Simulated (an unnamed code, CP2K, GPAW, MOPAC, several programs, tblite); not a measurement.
# What cheap methods get right for BiB2As, part 2 of 2

BiB2As is computed with 10 methods, from the cheapest up to r2SCAN.

Several programs; a static lattice, no spin polarisation. Earlier steps stand in the parts before.

## Step 4: GFN1-xTB (tight binding, tblite 0.8.0)

Input file run.py:

```python
import json
from ase import Atoms
from ase.build import make_supercell
from ase.units import Bohr, GPa, Hartree
from tblite.interface import Calculator

atoms = Atoms(['As', 'Bi', 'B', 'B'],
              cell=[[1.817752, 1.04948, 5.962743], [-1.817752, 1.04948, 5.962743], [0.0, -2.098959, 5.962743]],
              scaled_positions=[[0.001915, 0.001915, 0.001915], [0.499222, 0.499222, 0.499222], [0.632664, 0.632664, 0.632664], [0.1162, 0.1162, 0.1162]],
              pbc=True)
cluster = make_supercell(atoms, [[0, 3, -3], [3, -3, 0], [-1, -1, -1]])
calc = Calculator('GFN1-xTB', cluster.numbers, cluster.positions / Bohr, lattice=cluster.cell[:] / Bohr, periodic=cluster.pbc)
calc.set('temperature', 0.02 / Hartree)
calc.set('max-iter', 150)
res = calc.singlepoint()
levels = res.get('orbital-energies') * Hartree
nv = round(res.get('orbital-occupations').sum() / 2)
cells = len(cluster) // len(atoms)
out = {'energy_per_cell': res.get('energy') * Hartree / cells, 'homo': levels[nv - 1], 'lumo': levels[nv],
       'stress': (-res.get('virial') * Hartree / cluster.get_volume() / GPa).tolist(), 'charges': res.get('charges')[:len(atoms)].tolist(), 'electrons': 2 * nv / cells}
json.dump(out, open('results.json', 'w'))
for key, value in out.items():
    print(key, value)
```

Command:

```
python run.py
```

The program printed:

```text
------------------------------------------------------------
  cycle        total energy    energy error   density error
------------------------------------------------------------
      1     -199.7827887663  -1.9983965E+02   8.9195962E-01
      2     -198.3440413754   1.4387474E+00   4.3689609E-01
      3     -175.0809021744   2.3263139E+01   6.1219217E-01
      4     -202.0839725284  -2.7003070E+01   1.2472038E-01
      5     -202.1472420218  -6.3269493E-02   5.5566307E-03
      6     -202.1440773709   3.1646510E-03   8.6655026E-03
      7     -202.1479793023  -3.9019315E-03   8.7358266E-04
      8     -202.1479913713  -1.2069008E-05   3.5403734E-04
      9     -202.1479962807  -4.9093969E-06   2.6643553E-04
     10     -202.1479992171  -2.9364035E-06   1.4637262E-04
     11     -202.1480002579  -1.0408162E-06   1.1243557E-04
     12     -202.1480010685  -8.1058309E-07   2.5187201E-05
     13     -202.1480011170  -4.8529870E-08   1.0241628E-05
------------------------------------------------------------

energy_per_cell -203.7306404611141
homo -7.9961236828073625
lumo -7.683943439619349
stress [[-5.19617383347747, -1.8574700270805612e-05, 2.418829133041951e-07], [-1.8574700271355147e-05, -5.196209081508551, -6.933447509105605e-06], [2.418829133064687e-07, -6.933447508921505e-06, -8.555778834803613]]
charges [0.1489282715454511, 0.5173615311418664, -0.19573454966299986, -0.47055604494139525]
electrons 16.0
```

Hardware: 1 thread of Arm Neoverse V2, shared host.

Gap 0.31 eV; pressure -6.3 GPa. The 108 atoms of the cluster fold only a few k-points onto the zone centre, so gap and energy may not be converged in the cluster's size.

Further single points at scaled volumes (the reference cell, shape and fractional coordinates held; logs not shown):

```tsv
volume (Å³/atom)	energy (meV/atom, from the lowest)
15.02	32.0
16.04	0.0
17.06	20.5
18.09	70.2
19.11	141.0
```

A third-order Birch-Murnaghan fit gives V₀ = 16.08 Å³ an atom and B₀ = 120 GPa, with shape and fractional coordinates held.

## Step 5: PBE/single-zeta (small basis, GPAW 26.7.0)

A small atomic basis brings errors of its own in gap and pressure, and the grid adds noise to the pressure.

Input file run.py:

```python
import json
from ase import Atoms
from gpaw import GPAW, PW, FermiDirac

atoms = Atoms(['As', 'Bi', 'B', 'B'],
              cell=[[1.817752, 1.04948, 5.962743], [-1.817752, 1.04948, 5.962743], [0.0, -2.098959, 5.962743]],
              scaled_positions=[[0.001915, 0.001915, 0.001915], [0.499222, 0.499222, 0.499222], [0.632664, 0.632664, 0.632664], [0.1162, 0.1162, 0.1162]],
              pbc=True)
calc = GPAW(mode='lcao', basis='sz(dzp)', h=0.2, xc='PBE', kpts={'size': (6, 6, 6), 'gamma': True},
            occupations=FermiDirac(0.02), maxiter=100, legacy_gpaw=True, txt='gpaw.txt')
atoms.calc = calc
res = {'energy': atoms.get_potential_energy(force_consistent=True)}
res['electrons'] = calc.get_number_of_electrons()
res['k'] = calc.get_ibz_k_points().tolist()
res['levels'] = [calc.get_eigenvalues(kpt=i).tolist() for i in range(len(res['k']))]
points = [[0.0, 0.0, 0.0], [-0.5, -0.5, -0.5], [-0.5, -0.187319, -0.812681], [-0.187319, 0.187319, -0.5], [0.0, 0.0, -0.5], [0.0, 0.343659, -0.343659], [-0.343659, 0.0, -0.656341], [-0.5, 0.0, -0.5], [0.434896, 0.434896, -0.148438]]
bands = calc.fixed_density(kpts=points, symmetry='off', txt='bands.txt')
res['points'] = [bands.get_eigenvalues(kpt=i).tolist() for i in range(len(points))]
json.dump(res, open('results.json', 'w'))
print('free energy (eV):', round(res['energy'], 5))
```

Command:

```
python run.py
```

The program printed, shortened:

```text
[...]
    cutoffs:
[...]
  Total Charge: 0.000000
[...]
Number of atoms: 4
[...]
Number of bands in calculation: 20
Number of valence electrons: 26
[...]
iter:   1   -16.991257        c
[...]
iter:   8   -16.103608c       c -4.20c
Converged after 8 iterations.
Dipole moment: (0.000000, -0.000000, -17.667423) |e|*Ang
Energy contributions relative to reference atoms: (reference = -647690.335687)
Kinetic:        +19.483631
Potential:      -15.293452
External:        +0.000000
XC:             -21.399651
Entropy (-ST):   -0.000000
Local:           +1.105865
SIC:             +0.000000
--------------------------
Free energy:    -16.103608
Extrapolated:   -16.103608
[...]
 Kpt  Band  Eigenvalues  Occupancy
  0    11      8.06175    1.99999
  0    12      8.06175    1.99999
  0    13      8.54369    0.00001
  0    14     10.00865    0.00000
  1    11      6.41785    2.00000
  1    12      7.02611    2.00000
  1    13      9.73449    0.00000
  1    14     10.65250    0.00000
Fermi level: 8.29839
Gap: 0.482 eV
Transition (v -> c):
  (s=0, k=0, n=12, [0.00, 0.00, 0.00]) -> (s=0, k=0, n=13, [0.00, 0.00, 0.00])
No difference between direct/indirect transitions
free energy (eV): -16.10361
```

Gap 0.48 eV.

## Step 6: coarse PBE (low cutoff and mesh, the unnamed code)

Input file input.yaml:

```yaml
crystal:
  lattice:
    - [1.817751928, 1.049479565, 5.962743389]
    - [-1.817751928, 1.049479565, 5.962743389]
    - [0.0, -2.0989591299, 5.962743389]
  atoms:
    - { symbol: As, position: [0.0019147744, 0.0019147744, 0.0019147744] }
    - { symbol: Bi, position: [0.4992215509, 0.4992215509, 0.4992215509] }
    - { symbol: B, position: [0.6326636108, 0.6326636108, 0.6326636108] }
    - { symbol: B, position: [0.1162000639, 0.1162000639, 0.1162000639] }
kpoints:
  mp_grid: { grid: [4, 4, 4] }
  band_path:
    path:
      - [0.0, 0.0, 0.0]
      - [-0.5, -0.5, -0.5]
      - [-0.5, -0.1873187788, -0.8126812212]
      - [-0.1873187788, 0.1873187788, -0.5]
      - [0.0, 0.0, -0.5]
      - [0.0, 0.3436593894, -0.3436593894]
      - [-0.3436593894, 0.0, -0.6563406106]
      - [-0.5, 0.0, -0.5]
      - [0.434896, 0.434896, -0.148438]
    npoints: 1
hamiltonian:
  xc: pbe
scf:
  occupations: { method: fermi_dirac, width: 0.02 }
  n_extra_bands: 5
output:
  forces: true
  stress: true
  eigenvalues: true
basis:
  ecutwfc: 260
```

Command:

```
dft run input.yaml --threads 2 --pin off --max-ram 2764MiB --backend cpu --events-out ev --progress --plain --runs-dir out
```

The program printed, shortened:

```text
Warning: basis.ecutwfc = 260 eV is below the records' recommended 420 eV, and the density's cutoff is lower with it unless basis.ecutrho_ratio is high enough to keep the records' density cutoff: compare with a run at a higher cutoff
Warning: RAYON_NUM_THREADS=2 ignored (pool sized by the plan → 2); use --threads N
[...]
scf.n_extra_bands = 5 over 18 filled bands (N_el = 36.0): the run solves 23 bands
[...]
Pseudopotentials: kind: paw
Pseudopotential: As, paw, valence charge 15, recommended cutoff 420 eV (normal), As.paw
Pseudopotential: Bi, paw, valence charge 15, recommended cutoff 420 eV (normal), Bi.paw
Pseudopotential: B, paw, valence charge 3, recommended cutoff 420 eV (normal), B.paw
Functional definition: PBE
[...]
Crystal: 4 atoms, lattice volume = 68.251 Å³
Basis set: ecut = 260 eV, 663 PW (Γ), FFT grids on a1−a3, a2−a3, a3, exchange–correlation on 40×40×72 points (8 copies of the dense FFT grid, shifted against one another)
[...]
k-points: 13 of 64 (time reversal used)
[...]
SCF iter   1: F=—  HF=-17560.898311 eV  |F-HF|=—  |Δ(HF+E_count)|=         —  Δρ=8.58e-3  dr2=3.87e-2  ethr=1.77e-3  ⟨swp⟩=5.9  Hψ=1285  notcnv=0
[...]
SCF iter   7: F=-17560.853597 eV  HF=-17560.853597 eV  |F-HF|=1.37e-8  |Δ(HF+E_count)|=   5.05e-7  Δρ=5.67e-6  dr2=2.57e-8  ethr=2.78e-10  ⟨swp⟩=7.9  Hψ=1318  notcnv=0
[...]
NSCF: frozen V_eff on 9 k-points
SCF converged after 7 iterations
Free energy (F): -17560.853597 eV
[...]
E sigma→0 (E₀):  -17560.853595 eV
Entropy (-TS):   -0.000004 eV (-0.001 meV/atom)
Fermi energy:    11.482848 eV
[...]
--- Forces (eV/Å), atoms counted from 1 ---
  atom   1  As    -0.00000000    -0.00000000    -0.07859663
  atom   2  Bi     0.00000000    -0.00000000    -0.01434305
  atom   3  B      0.00000000     0.00000000     0.10147032
  atom   4  B      0.00000000    -0.00000000    -0.00851255
[...]
--- Stress (GPa, compression-positive) ---
        1.968449       0.000000       0.000000
        0.000000       1.968449      -0.000000
        0.000000      -0.000000       1.085600
  P = ⅓ Tr σ = 1.6742 GPa (16.742 kbar)
--- Band table (eV; the first three rows and the last of 13) ---
[... band rows left out ...]
[...]
```

Wall time 0.94 s (2 threads of Arm Neoverse V2, shared host); peak memory 0.42 GiB.

Gap 0.33 eV; pressure 1.7 GPa.

Further single points at scaled volumes (the reference cell, shape and fractional coordinates held; logs not shown):

```tsv
volume (Å³/atom)	energy (meV/atom, from the lowest)
15.70	54.5
16.38	20.1
17.06	0.0
17.75	5.0
18.43	23.3
19.11	37.2
```

No fit is made from these points.

## Step 7: PBE (plane waves, the unnamed code)

input.yaml, as its differences from that of step 6:

```diff
@@ -11,3 +11,3 @@
 kpoints:
-  mp_grid: { grid: [4, 4, 4] }
+  mp_grid: { grid: [8, 8, 8] }
   band_path:
@@ -27,3 +27,3 @@
 scf:
-  occupations: { method: fermi_dirac, width: 0.02 }
+  occupations: { method: fixed }
   n_extra_bands: 5
@@ -33,3 +33 @@
   eigenvalues: true
-basis:
-  ecutwfc: 260
```

Command:

```
dft run input.yaml --threads 2 --pin off --max-ram 2764MiB --backend cpu --events-out ev --progress --plain --runs-dir out
```

The program printed, shortened:

```text
Warning: RAYON_NUM_THREADS=2 ignored (pool sized by the plan → 2); use --threads N
[...]
scf.n_extra_bands = 5 over 18 filled bands (N_el = 36.0): the run solves 23 bands
[...]
[... 5 set-up lines as earlier in the session ...]
[...]
Crystal: 4 atoms, lattice volume = 68.251 Å³
Basis set: ecut = 420 eV, 1297 PW (Γ), FFT grids on a1−a3, a2−a3, a3, exchange–correlation on 50×50×90 points (8 copies of the dense FFT grid, shifted against one another)
Bands: 23, of which v1, the nominal top of the filled ones, is band 18 counted from 1 (17 counted from 0)
Symmetry: 6 space group operations
[...]
SCF iter   1: F=—  HF=-17562.454239 eV  |F-HF|=—  |Δ(HF+E_count)|=         —  Δρ=3.07e-3  dr2=2.58e-2  ethr=1.77e-3  ⟨swp⟩=5.0  Hψ=5910  notcnv=0  defer=193
[...]
SCF iter   7: F=-17562.446563 eV  HF=-17562.446563 eV  |F-HF|=3.54e-9  |Δ(HF+E_count)|=   2.67e-7  Δρ=4.39e-6  dr2=1.64e-8  ethr=2.78e-10  ⟨swp⟩=11.4  Hψ=7962  notcnv=0
[...]
NSCF: frozen V_eff on 9 k-points
SCF converged after 7 iterations
Free energy (F): -17562.446563 eV
[...]
E sigma→0 (E₀):  -17562.446563 eV
Fermi energy:    11.258938 eV
[...]
--- Forces (eV/Å), atoms counted from 1 ---
  atom   1  As     0.00000000    -0.00000000    -0.08285147
  atom   2  Bi     0.00000000     0.00000000     0.06752932
  atom   3  B      0.00000000     0.00000000     0.02415864
  atom   4  B     -0.00000000    -0.00000000    -0.00884394
[...]
--- Stress (GPa, compression-positive) ---
        1.612186       0.000000       0.000000
        0.000000       1.612186       0.000000
        0.000000       0.000000       1.694877
  P = ⅓ Tr σ = 1.6397 GPa (16.397 kbar)
--- Band table (eV; the first three rows and the last of 65) ---
[... band rows left out ...]
[...]
```

Run time: 5.4 s. Hardware: 2 threads of Arm Neoverse V2, shared host; peak memory 0.53 GiB.

Gap 0.35 eV; pressure 1.6 GPa.

An earlier relaxation at this level, not shown, gives 17.34 Å³ an atom.

Further single points at scaled volumes (its own cell, shape and fractional coordinates held; logs not shown):

```tsv
volume (Å³/atom)	energy (meV/atom, from the lowest)
16.30	20.8
16.82	4.9
17.34	0.0
17.86	4.6
18.38	17.2
```

A third-order Birch-Murnaghan fit gives V₀ = 17.33 Å³ an atom and B₀ = 97 GPa, with shape and fractional coordinates held.

## Step 8: r2SCAN (plane waves, the unnamed code)

input.yaml, as its differences from that of step 7:

```diff
@@ -25,3 +25,3 @@
 hamiltonian:
-  xc: pbe
+  xc: r2scan
 scf:
```

Command:

```
dft run input.yaml --threads 2 --pin off --max-ram 2764MiB --backend cpu --events-out ev --progress --plain --runs-dir out
```

The program printed, shortened:

```text
Warning: RAYON_NUM_THREADS=2 ignored (pool sized by the plan → 2); use --threads N
[...]
scf.n_extra_bands = 5 over 18 filled bands (N_el = 36.0): the run solves 23 bands
[...]
[... 1 set-up line as earlier in the session ...]
Pseudopotential: As, paw, valence charge 15, recommended cutoff 500 eV (meta_gga), As.paw
Pseudopotential: Bi, paw, valence charge 15, recommended cutoff 500 eV (meta_gga), Bi.paw
Pseudopotential: B, paw, valence charge 3, recommended cutoff 500 eV (meta_gga), B.paw
Functional definition: r2SCAN
[...]
Crystal: 4 atoms, lattice volume = 68.251 Å³
Basis set: ecut = 500 eV, 1743 PW (Γ), FFT grids on a1−a3, a2−a3, a3, exchange–correlation on 108×108×192 points (64 copies of the dense FFT grid, shifted against one another)
Bands: 23, of which v1, the nominal top of the filled ones, is band 18 counted from 1 (17 counted from 0)
[... 1 set-up line as earlier in the session ...]
[...]
SCF iter   7: F=-17586.864179 eV  HF=-17586.864179 eV  |F-HF|=1.57e-9  |Δ(HF+E_count)|=   7.79e-8  Δρ=3.73e-6  dr2=1.00e-8  dr2_τ=2.64e-10  ethr=2.78e-10  ⟨swp⟩=11.8  Hψ=8106  notcnv=0
[...]
NSCF: frozen V_eff on 9 k-points
SCF converged after 7 iterations
Free energy (F): -17586.864179 eV
[...]
E sigma→0 (E₀):  -17586.864179 eV
Fermi energy:    11.234135 eV
[...]
--- Forces (eV/Å), atoms counted from 1 ---
  atom   1  As     0.00000000    -0.00000000    -0.00291800
  atom   2  Bi     0.00000000     0.00000000     0.00269915
  atom   3  B      0.00000000    -0.00000000    -0.00057849
  atom   4  B      0.00000000     0.00000000     0.00074941
[...]
--- Stress (GPa, compression-positive) ---
       -0.015703       0.000000       0.000000
        0.000000      -0.015703       0.000000
        0.000000       0.000000       0.020942
  P = ⅓ Tr σ = -0.0035 GPa (-0.035 kbar)
--- Band table (eV; the first three rows and the last of 65) ---
[... band rows left out ...]
[...]
```

Run time: 12 s. Hardware: 2 threads of Arm Neoverse V2, shared host; peak memory 0.62 GiB.

Gap 0.45 eV; pressure 0.0 GPa.

An earlier relaxation at this level, not shown, gives 17.06 Å³ an atom.

Further single points at scaled volumes (its own cell, shape and fractional coordinates held; logs not shown):

```tsv
volume (Å³/atom)	energy (meV/atom, from the lowest)
16.04	22.1
16.55	5.1
17.06	0.0
17.57	4.9
18.09	18.4
```

A third-order Birch-Murnaghan fit gives V₀ = 17.05 Å³ an atom and B₀ = 105 GPa, with shape and fractional coordinates held.

## Step 9: GFN2-xTB (tblite): no result

Input file run.py:

```python
import json
from ase import Atoms
from ase.build import make_supercell
from ase.units import Bohr, GPa, Hartree
from tblite.interface import Calculator

atoms = Atoms(['As', 'Bi', 'B', 'B'],
              cell=[[1.817752, 1.04948, 5.962743], [-1.817752, 1.04948, 5.962743], [0.0, -2.098959, 5.962743]],
              scaled_positions=[[0.001915, 0.001915, 0.001915], [0.499222, 0.499222, 0.499222], [0.632664, 0.632664, 0.632664], [0.1162, 0.1162, 0.1162]],
              pbc=True)
cluster = make_supercell(atoms, [[0, 3, -3], [3, -3, 0], [-1, -1, -1]])
calc = Calculator('GFN2-xTB', cluster.numbers, cluster.positions / Bohr, lattice=cluster.cell[:] / Bohr, periodic=cluster.pbc)
calc.set('temperature', 0.02 / Hartree)
calc.set('max-iter', 150)
res = calc.singlepoint()
levels = res.get('orbital-energies') * Hartree
nv = round(res.get('orbital-occupations').sum() / 2)
cells = len(cluster) // len(atoms)
out = {'energy_per_cell': res.get('energy') * Hartree / cells, 'homo': levels[nv - 1], 'lumo': levels[nv],
       'stress': (-res.get('virial') * Hartree / cluster.get_volume() / GPa).tolist(), 'charges': res.get('charges')[:len(atoms)].tolist(), 'electrons': 2 * nv / cells}
json.dump(out, open('results.json', 'w'))
for key, value in out.items():
    print(key, value)
```

Command:

```
python run.py
```

The program printed:

```text
[... start of the log left out ...]
    123      260.7906786625  -1.0360814E+02   3.3115758E+03
    124      328.6289502640   6.7838272E+01   2.4309064E+03
    125      88.58831366774  -2.4004064E+02   1.5660799E+03
    126      311.6623850610   2.2307407E+02   1.2827619E+03
    127      199.5090905404  -1.1215329E+02   6.7325574E+02
    128      142.4084298407  -5.7100661E+01   5.7009681E+02
    129      263.1285920008   1.2072016E+02   6.5300283E+01
    130      131.8597490434  -1.3126884E+02   9.6075026E+02
    131      248.6821596384   1.1682241E+02   1.6401407E+02
    132      172.3842943403  -7.6297865E+01   7.2114108E+02
    133      161.6116784552  -1.0772616E+01   3.6589047E+02
    134      258.1065688877   9.6494890E+01   6.0983656E+02
    135      207.9310916569  -5.0175477E+01   5.4042991E+02
    136      265.9037551608   5.7972664E+01   6.6194215E+02
    137      206.5697063245  -5.9334049E+01   6.0880761E+02
    138      238.3484241552   3.1778718E+01   6.9533077E+02
    139      196.9695322424  -4.1378892E+01   6.5196719E+02
    140      183.8182484100  -1.3151284E+01   5.6215693E+02
    141      180.6814302442  -3.1368182E+00   5.3995366E+02
    142      188.6958044878   8.0143742E+00   6.3825552E+02
    143      149.4106283839  -3.9285176E+01   7.6333032E+02
    144      121.9413010793  -2.7469327E+01   9.5841740E+02
    145      179.4961003209   5.7554799E+01   1.0923808E+03
    146      190.2860951942   1.0789995E+01   1.1690109E+03
    147      207.4419743555   1.7155879E+01   1.1088332E+03
    148      204.0906478995  -3.3513265E+00   1.0773449E+03
    149      160.1872059206  -4.3903442E+01   1.2306084E+03
    150      122.5727496470  -3.7614456E+01   1.3814519E+03
------------------------------------------------------------

tblite.exceptions.TBLiteRuntimeError: SCF not converged in 150 cycles
```

The run did not converge.

## Step 10: All methods side by side

Run the same way but not shown above: PBE/DZVP, PBE/SZV, GLLB-SC.

Gap and time are those of the single point on the reference cell; the volume comes from each method's relaxation, or else from its energy curve; the modulus is at fixed shape. Times are rough (shared host). GLLB-SC's gap includes its derivative discontinuity.

```tsv
method	kind	gap (eV)	volume (Å³/atom)	B₀ (GPa)	atoms computed	CPU time
PM6	semi-empirical	–	–	–	108	–
PM7	semi-empirical	5.09	–	–	108	–
GFN1-xTB (tblite)	tight binding	0.31	16.08	120	108	–
PBE/DZVP	small basis	0.39	17.53	94	4	–
PBE/single-zeta	small basis	0.48	–	–	4	–
PBE/SZV	small basis	1.08	18.01	95	4	–
coarse PBE	low cutoff and mesh	0.33	–	–	4	1.7 s
GLLB-SC	model potential	0.54	–	–	4	–
PBE	plane waves	0.35	17.34	97	4	11 s
r2SCAN	plane waves	0.45	17.06	105	4	23 s
```

## Step 11: Summary of results

What follows sums up all 2 parts.

```
                                               quantity                                                          value
                                                 r2SCAN                         gap 0.45 eV, 17.06 Å³/atom, B₀ 105 GPa
         gap: nearest and farthest of the other methods                     PBE/single-zeta (+0.03 eV), PM7 (+4.64 eV)
      volume: nearest and farthest of the other methods                  PBE/DZVP (+2.7 %), GFN1-xTB (tblite) (-5.7 %)
bulk modulus: nearest and farthest of the other methods  PBE/DZVP, PBE/SZV (about 10 % off); GFN1-xTB (tblite) (+15 %)
```

**Reading.** For the gap, of the 7 methods compared (full PBE left aside), PBE/single-zeta comes nearest to r2SCAN and PM7 is farthest. Among the 3 methods compared for the volume (full PBE left aside), PBE/DZVP is nearest to r2SCAN and GFN1-xTB (tblite) farthest. For the bulk modulus (full PBE left aside), PBE/DZVP, PBE/SZV tie for nearest to r2SCAN; GFN1-xTB (tblite) is farthest. A minimal basis or a coarse cutoff and mesh shifts results by its own error, so closeness to r2SCAN can be chance. Cluster runs see only the k-points that fold onto the zone centre, so their gaps can miss the band edges. GLLB-SC is compared with its derivative discontinuity added. PM6 ended in an unphysical state and is left out of the comparison. No volume is given for PM7, PBE/single-zeta, coarse PBE, which can hide a larger miss. r2SCAN is a yardstick, not the truth: it usually gives gaps below the measured ones. Spin-orbit coupling is left out throughout, and with elements this heavy it can close so small a gap.
